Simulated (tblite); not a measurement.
# C5H11ClO3S: the cost of one run

Programs: tblite 0.8.0 and PySCF 2.14.0, with density-fitted response routines of our own. Each step states its level of theory. These are calculated values for one molecule in the gas phase, unless marked as measured. Atoms count from 0, in the outputs and in this text.

## Step 1: Starting geometry

21 atoms, charge 0, multiplicity 1; geometry from: force field or distance geometry start.

Bonds of the start (Å): C0–O1 1.42, O1–C2 1.38, C2–C3 1.52, C2–C4 1.52, C4–C5 1.51, C4–S6 1.78, S6–O7 1.51, S6–O8 1.52, S6–Cl9 2.08, C0–H10 1.09, C0–H11 1.11, C0–H12 1.11, C2–H13 1.11, C3–H14 1.11, C3–H15 1.12, C3–H16 1.09, C4–H17 1.13, C5–H18 1.10, C5–H19 1.10, C5–H20 1.10.

## Step 2: Optimising the geometry with GFN2-xTB

Job settings and geometry (Å):

```
{"job": {"kind": "relax", "xc": "GFN2-xTB", "basis": "xTB"}, "charge": 0, "multiplicity": 1}
C      2.207800     0.432100     0.944000
O      1.126800    -0.452700     0.706600
C      0.538600    -0.128500    -0.495200
C      0.687700    -1.298700    -1.453900
C     -0.943500     0.194000    -0.362600
C     -1.738900    -0.971600     0.181000
S     -1.176100     1.573700     0.734300
O     -0.441500     2.786400     0.227300
O     -0.729400     1.215900     2.142800
Cl    -3.207400     2.014700     0.830400
H      2.673700     0.174600     1.899800
H      2.935700     0.190700     0.136500
H      1.883800     1.495800     0.903600
H      1.094800     0.742300    -0.899300
H     -0.291400    -1.400700    -1.964100
H      0.903100    -2.224600    -0.856300
H      1.486300    -1.071800    -2.166800
H     -1.328600     0.498500    -1.381800
H     -1.663800    -0.989700     1.280400
H     -1.258000    -1.880500    -0.222900
H     -2.768700    -0.883000    -0.184100
```

Launch:

```sh
> OMP_NUM_THREADS=1 python probes_run.py task.json out
```

One launch serves the whole session: the jobs run in the order shown.

**Question.** How long does this first job take on 1 thread of Arm Neoverse V1, shared host, and how much memory does it need?

About 1.1 s, with a peak of 0.18 GiB.
